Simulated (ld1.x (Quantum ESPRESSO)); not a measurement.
# Pseudopotential generation for Pd: PAW, PBEsol, part 2 of 2

Aim: build the potential from the settings below, then test how well it stands in for the atom: other configurations, scattering, ghost states and the plane-wave cutoff that it needs.

ld1.x (Quantum ESPRESSO) 7.5; PBEsol, scalar-relativistic. The steps go on from the part before.

### Step 3. Configuration tests

Contents of Pd.test.in:

```
 &input
   title='Pd', zed=46., rel=1, dft='PBESOL', iswitch=2,
   config='[Kr] 4d10 5s0'
 /
 &test
   file_pseudo='Pd.UPF', nconf=8,
   configts(1)='4s2 4p6 4d10 5s0',
   configts(2)='4s2 4p6 4d9 5s0',
   configts(3)='4s2 4p6 4d8 5s0',
   configts(4)='4s2 4p6 4d7 5s0',
   configts(5)='4s2 4p6 4d8 5s1',
   configts(6)='4s2 4p5 4d10 5s0',
   configts(7)='4s2 4p6 4d9.5 5s0',
   configts(8)='4s2 4p6 4d9 5s1'
 /
```

Run with:

```console
$ ld1.x < Pd.test.in > Pd.test.out
```

Pd.test.out, the pseudopotential blocks:

```text
     ---------------------- Testing the pseudopotential ----------------------

     Pd
     scalar relativistic calculation

     atomic number is 46.00   valence charge is 18.00
     dft =SLA  PW   PSX  PSC   lsd =0 sic =0 latt =0  beta=0.20 tr2=1.0E-14
     mesh =1235 r(mesh) =  99.12271 xmin = -7.00 dx = 0.01250

     n l     nl             e AE (Ry)        e PS (Ry)    De AE-PS (Ry)
     1 0     4S   1( 2.00)       -6.26556       -6.26558        0.00002
     2 1     4P   1( 6.00)       -3.75875       -3.75875       -0.00000
     3 2     4D   1(10.00)       -0.29767       -0.29767        0.00000
     2 0     5S   1( 0.00)       -0.24226       -0.24226       -0.00000

     eps = 2.6E-16  iter =  9

     Etot =  -10086.867267 Ry,   -5043.433634 Ha, -137238.820611 eV
     Etotps =  -506.795448 Ry,    -253.397724 Ha,   -6895.303343 eV

     Ekin =     345.619980 Ry,     172.809990 Ha,    4702.399381 eV
     Encl =    -795.706833 Ry,    -397.853417 Ha,  -10826.142988 eV
     Ehrt =     226.147731 Ry,     113.073866 Ha,    3076.896632 eV
     Ecxc =    -282.856326 Ry,    -141.428163 Ha,   -3848.456368 eV
     (Ecc =     -77.835642 Ry,     -38.917821 Ha,   -1059.007860 eV)

     ---------------------- End of pseudopotential test ----------------------

     ---------------------- Testing the pseudopotential ----------------------

     Pd
     scalar relativistic calculation

     atomic number is 46.00   valence charge is 18.00
     dft =SLA  PW   PSX  PSC   lsd =0 sic =0 latt =0  beta=0.20 tr2=1.0E-14
     mesh =1235 r(mesh) =  99.12271 xmin = -7.00 dx = 0.01250

     n l     nl             e AE (Ry)        e PS (Ry)    De AE-PS (Ry)
     1 0     4S   1( 2.00)       -7.09972       -7.09927       -0.00045
     2 1     4P   1( 6.00)       -4.58699       -4.58653       -0.00046
     3 2     4D   1( 9.00)       -1.07438       -1.07426       -0.00012
     2 0     5S   1( 0.00)       -0.80812       -0.80822        0.00010

     eps = 9.9E-15  iter = 12

     Etot =  -10086.196958 Ry,   -5043.098479 Ha, -137229.700583 eV
     Etotps =  -506.125172 Ry,    -253.062586 Ha,   -6886.183767 eV
     dEtot_ae =       0.670310 Ry
     dEtot_ps =       0.670276 Ry,   Delta E=       0.000033 Ry

     Ekin =     345.315941 Ry,     172.657970 Ha,    4698.262722 eV
     Encl =    -781.187650 Ry,    -390.593825 Ha,  -10628.599435 eV
     Ehrt =     211.928121 Ry,     105.964061 Ha,    2883.428980 eV
     Ecxc =    -282.181584 Ry,    -141.090792 Ha,   -3839.276035 eV
     (Ecc =     -77.835642 Ry,     -38.917821 Ha,   -1059.007860 eV)

     ---------------------- End of pseudopotential test ----------------------

     ---------------------- Testing the pseudopotential ----------------------

     Pd
     scalar relativistic calculation

     atomic number is 46.00   valence charge is 18.00
     dft =SLA  PW   PSX  PSC   lsd =0 sic =0 latt =0  beta=0.20 tr2=1.0E-14
     mesh =1235 r(mesh) =  99.12271 xmin = -7.00 dx = 0.01250

     n l     nl             e AE (Ry)        e PS (Ry)    De AE-PS (Ry)
     1 0     4S   1( 2.00)       -8.11313       -8.11166       -0.00147
     2 1     4P   1( 6.00)       -5.58812       -5.58658       -0.00154
     3 2     4D   1( 8.00)       -2.00795       -2.00728       -0.00067
     2 0     5S   1( 0.00)       -1.48215       -1.48243        0.00028

     eps = 5.6E-15  iter = 16

     Etot =  -10084.666889 Ry,   -5042.333444 Ha, -137208.882938 eV
     Etotps =  -504.595354 Ry,    -252.297677 Ha,   -6865.369540 eV
     dEtot_ae =       2.200378 Ry
     dEtot_ps =       2.200094 Ry,   Delta E=       0.000285 Ry

     Ekin =     344.171435 Ry,     172.085718 Ha,    4682.690930 eV
     Encl =    -763.184094 Ry,    -381.592047 Ha,  -10383.648576 eV
     Ehrt =     195.689043 Ry,      97.844522 Ha,    2662.485072 eV
     Ecxc =    -281.271739 Ry,    -140.635870 Ha,   -3826.896967 eV
     (Ecc =     -77.835642 Ry,     -38.917821 Ha,   -1059.007860 eV)

     ---------------------- End of pseudopotential test ----------------------

     ---------------------- Testing the pseudopotential ----------------------

     Pd
     scalar relativistic calculation

     atomic number is 46.00   valence charge is 18.00
     dft =SLA  PW   PSX  PSC   lsd =0 sic =0 latt =0  beta=0.20 tr2=1.0E-14
     mesh =1235 r(mesh) =  99.12271 xmin = -7.00 dx = 0.01250

     n l     nl             e AE (Ry)        e PS (Ry)    De AE-PS (Ry)
     1 0     4S   1( 2.00)       -9.25843       -9.25543       -0.00301
     2 1     4P   1( 6.00)       -6.71540       -6.71210       -0.00329
     3 2     4D   1( 7.00)       -3.05915       -3.05739       -0.00176
     2 0     5S   1( 0.00)       -2.23851       -2.23915        0.00064

     eps = 8.3E-16  iter = 15

     Etot =  -10082.142347 Ry,   -5041.071174 Ha, -137174.534798 eV
     Etotps =  -502.071726 Ry,    -251.035863 Ha,   -6831.033823 eV
     dEtot_ae =       4.724920 Ry
     dEtot_ps =       4.723723 Ry,   Delta E=       0.001198 Ry

     Ekin =     341.927130 Ry,     170.963565 Ha,    4652.155598 eV
     Encl =    -742.259540 Ry,    -371.129770 Ha,  -10098.955514 eV
     Ehrt =     178.435924 Ry,      89.217962 Ha,    2427.744427 eV
     Ecxc =    -280.175240 Ry,    -140.087620 Ha,   -3811.978334 eV
     (Ecc =     -77.835642 Ry,     -38.917821 Ha,   -1059.007860 eV)

     ---------------------- End of pseudopotential test ----------------------

     ---------------------- Testing the pseudopotential ----------------------

     Pd
     scalar relativistic calculation

     atomic number is 46.00   valence charge is 18.00
     dft =SLA  PW   PSX  PSC   lsd =0 sic =0 latt =0  beta=0.20 tr2=1.0E-14
     mesh =1235 r(mesh) =  99.12271 xmin = -7.00 dx = 0.01250

     n l     nl             e AE (Ry)        e PS (Ry)    De AE-PS (Ry)
     1 0     4S   1( 2.00)       -7.41442       -7.41279       -0.00164
     2 1     4P   1( 6.00)       -4.88880       -4.88693       -0.00186
     3 2     4D   1( 8.00)       -1.32192       -1.32110       -0.00083
     2 0     5S   1( 1.00)       -0.91729       -0.91747        0.00019

     eps = 9.4E-15  iter = 13

     Etot =  -10085.862976 Ry,   -5042.931488 Ha, -137225.156527 eV
     Etotps =  -505.791857 Ry,    -252.895928 Ha,   -6881.648787 eV
     dEtot_ae =       1.004292 Ry
     dEtot_ps =       1.003591 Ry,   Delta E=       0.000700 Ry

     Ekin =     345.415069 Ry,     172.707535 Ha,    4699.611434 eV
     Encl =    -776.698193 Ry,    -388.349097 Ha,  -10567.517267 eV
     Ehrt =     207.187196 Ry,     103.593598 Ha,    2818.925411 eV
     Ecxc =    -281.695929 Ry,    -140.847965 Ha,   -3832.668365 eV
     (Ecc =     -77.835642 Ry,     -38.917821 Ha,   -1059.007860 eV)

     ---------------------- End of pseudopotential test ----------------------

     ---------------------- Testing the pseudopotential ----------------------

     Pd
     scalar relativistic calculation

     atomic number is 46.00   valence charge is 18.00
     dft =SLA  PW   PSX  PSC   lsd =0 sic =0 latt =0  beta=0.20 tr2=1.0E-14
     mesh =1235 r(mesh) =  99.12271 xmin = -7.00 dx = 0.01250

     n l     nl             e AE (Ry)        e PS (Ry)    De AE-PS (Ry)
     1 0     4S   1( 2.00)       -7.20534       -7.20419       -0.00115
     2 1     4P   1( 5.00)       -4.68098       -4.67953       -0.00146
     3 2     4D   1(10.00)       -1.13428       -1.13371       -0.00057
     2 0     5S   1( 0.00)       -0.81646       -0.81676        0.00030

     eps = 9.0E-15  iter = 11

     Etot =  -10082.669565 Ry,   -5041.334783 Ha, -137181.707968 eV
     Etotps =  -502.595894 Ry,    -251.297947 Ha,   -6838.165492 eV
     dEtot_ae =       4.197702 Ry
     dEtot_ps =       4.199555 Ry,   Delta E=      -0.001853 Ry

     Ekin =     341.273174 Ry,     170.636587 Ha,    4643.258081 eV
     Encl =    -772.549630 Ry,    -386.274815 Ha,  -10511.073182 eV
     Ehrt =     210.601622 Ry,     105.300811 Ha,    2865.381046 eV
     Ecxc =    -281.921061 Ry,    -140.960530 Ha,   -3835.731437 eV
     (Ecc =     -77.835642 Ry,     -38.917821 Ha,   -1059.007860 eV)

     ---------------------- End of pseudopotential test ----------------------

     ---------------------- Testing the pseudopotential ----------------------

     Pd
     scalar relativistic calculation

     atomic number is 46.00   valence charge is 18.00
     dft =SLA  PW   PSX  PSC   lsd =0 sic =0 latt =0  beta=0.20 tr2=1.0E-14
     mesh =1235 r(mesh) =  99.12271 xmin = -7.00 dx = 0.01250

     n l     nl             e AE (Ry)        e PS (Ry)    De AE-PS (Ry)
     1 0     4S   1( 2.00)       -6.65564       -6.65548       -0.00016
     2 1     4P   1( 6.00)       -4.14668       -4.14651       -0.00017
     3 2     4D   1( 9.50)       -0.66251       -0.66249       -0.00002
     2 0     5S   1( 0.00)       -0.50902       -0.50906        0.00004

     eps = 6.1E-15  iter = 11

     Etot =  -10086.629427 Ry,   -5043.314713 Ha, -137235.584623 eV
     Etotps =  -506.557621 Ry,    -253.278811 Ha,   -6892.067541 eV
     dEtot_ae =       0.237841 Ry
     dEtot_ps =       0.237827 Ry,   Delta E=       0.000014 Ry

     Ekin =     345.553996 Ry,     172.776998 Ha,    4701.501633 eV
     Encl =    -788.944257 Ry,    -394.472128 Ha,  -10734.133445 eV
     Ehrt =     219.385377 Ry,     109.692689 Ha,    2984.890120 eV
     Ecxc =    -282.552738 Ry,    -141.276369 Ha,   -3844.325849 eV
     (Ecc =     -77.835642 Ry,     -38.917821 Ha,   -1059.007860 eV)

     ---------------------- End of pseudopotential test ----------------------

     ---------------------- Testing the pseudopotential ----------------------

     Pd
     scalar relativistic calculation

     atomic number is 46.00   valence charge is 18.00
     dft =SLA  PW   PSX  PSC   lsd =0 sic =0 latt =0  beta=0.20 tr2=1.0E-14
     mesh =1235 r(mesh) =  99.12271 xmin = -7.00 dx = 0.01250

     n l     nl             e AE (Ry)        e PS (Ry)    De AE-PS (Ry)
     1 0     4S   1( 2.00)       -6.51517       -6.51463       -0.00054
     2 1     4P   1( 6.00)       -3.99984       -3.99912       -0.00073
     3 2     4D   1( 9.00)       -0.49231       -0.49207       -0.00023
     2 0     5S   1( 1.00)       -0.32157       -0.32167        0.00010

     eps = 7.7E-15  iter = 12

     Etot =  -10086.756224 Ry,   -5043.378112 Ha, -137237.309789 eV
     Etotps =  -506.684645 Ry,    -253.342322 Ha,   -6893.795788 eV
     dEtot_ae =       0.111043 Ry
     dEtot_ps =       0.110803 Ry,   Delta E=       0.000240 Ry

     Ekin =     345.905752 Ry,     172.952876 Ha,    4706.287506 eV
     Encl =    -792.291647 Ry,    -396.145824 Ha,  -10779.677019 eV
     Ehrt =     222.202642 Ry,     111.101321 Ha,    3023.220955 eV
     Ecxc =    -282.501391 Ry,    -141.250695 Ha,   -3843.627230 eV
     (Ecc =     -77.835642 Ry,     -38.917821 Ha,   -1059.007860 eV)

     ---------------------- End of pseudopotential test ----------------------
```

The tests as a table, with energies relative to 4s2 4p6 4d10 5s0.

| valence configuration | charge | ΔE all-electron (eV) | error AE − PS (meV) |
| --- | --- | --- | --- |
| 4s2 4p6 4d9 5s0 | +1 | 9.120 | +0.4 |
| 4s2 4p6 4d8 5s0 | +2 | 29.938 | +3.9 |
| 4s2 4p6 4d7 5s0 | +3 | 64.286 | +16 |
| 4s2 4p6 4d8 5s1 | +1 | 13.664 | +9.5 |
| 4s2 4p5 4d10 5s0 | +1 | 57.113 | -25 |
| 4s2 4p6 4d9.5 5s0 | +0.5 | 3.236 | +0.2 |
| 4s2 4p6 4d9 5s1 | 0 | 1.511 | +3.3 |

### Step 4. Does it scatter like the atom?

Taken from the files of the generation run. The phase is arctan(r·u′/u) with u = r·R, unwrapped, with energies in Ry. A pole is an energy at which the radial function vanishes at the test radius. The pseudo phase is shifted by a multiple of π to meet the all-electron one at the reference energy. Levels narrower than the energy grid can be missing from the poles. Left out: p, d, where the overlap operator is not positive , so their phases aren't trusted. The last column is the largest difference on the grid between −1 and +1 Ry.

```tsv
channel	radius (bohr)	reference (Ry)	poles AE	poles PS	window around the reference with phases within 0.05 rad (Ry)	largest difference near zero (rad)
s	1.85	-0.24	-5.98	-5.98	the whole range	0.001
```

Phases (rad) along the scan:

```tsv
E (Ry)	s AE	s PS
-8.00	1.303	1.303
-7.52	1.261	1.261
-7.04	1.156	1.155
-6.56	0.256	0.255
-6.08	-1.521	-1.521
-5.60	-1.671	-1.671
-5.12	-1.725	-1.725
-4.64	-1.758	-1.758
-4.16	-1.784	-1.785
-3.68	-1.808	-1.809
-3.20	-1.833	-1.833
-2.72	-1.859	-1.859
-2.24	-1.889	-1.889
-1.76	-1.925	-1.925
-1.28	-1.970	-1.970
-0.80	-2.028	-2.028
-0.32	-2.108	-2.108
0.16	-2.222	-2.222
0.64	-2.397	-2.397
1.12	-2.675	-2.677
1.60	-3.092	-3.097
2.08	-3.562	-3.570
2.56	-3.926	-3.935
3.04	-4.159	-4.168
3.52	-4.306	-4.316
4.00	-4.405	-4.414
4.48	-4.475	-4.485
4.96	-4.527	-4.538
```

### Step 5. Plane-wave convergence, by spherical Bessel functions

A separate test, outside the generator: the pseudo-atom's Hamiltonian at the reference potential is diagonalised in spherical Bessel functions j_l(qr) that vanish at 20 bohr, with q² up to the cutoff.

No cutoffs are read. The overlap operator is not positive in p, d (lowest eigenvalue -0.493), so the test is not defined there. The ghost test is not conclusive.

### Step 6. What came out

This closing draws on all 2 parts.

| quantity | value |
| --- | --- |
| cutoffs | not determined |
| bound ghosts | not determined |
| largest test error (AE − PS) | -25 meV, for 4s2 4p5 4d10 5s0 |
| largest phase difference near zero energy, channels read | 0.001 rad |
| lowest eigenvalue of the overlap (Bessel basis) | -0.493 (d) |

**Reading.** The overlap operator is not positive definite in p, d, so a plane-wave run would break down once the basis is large enough. The worst unpolarised test, 4s2 4p5 4d10 5s0, is off by 25 meV on 57.1 eV; by total energies transferability rates as fair. That test lies far up in energy; among those under 40 eV, nearer to bonding, the largest error is 9.5 meV. No cutoffs are read. Ghosts could not be judged. Near zero energy the phases of the channels with partial waves that could be evaluated agree within 0.001 rad. These are tests on the free atom; a crystal test is still owed.

The run behind this took 2.1 s of wall time on one thread of Arm Neoverse V1. The machine was shared with other jobs.
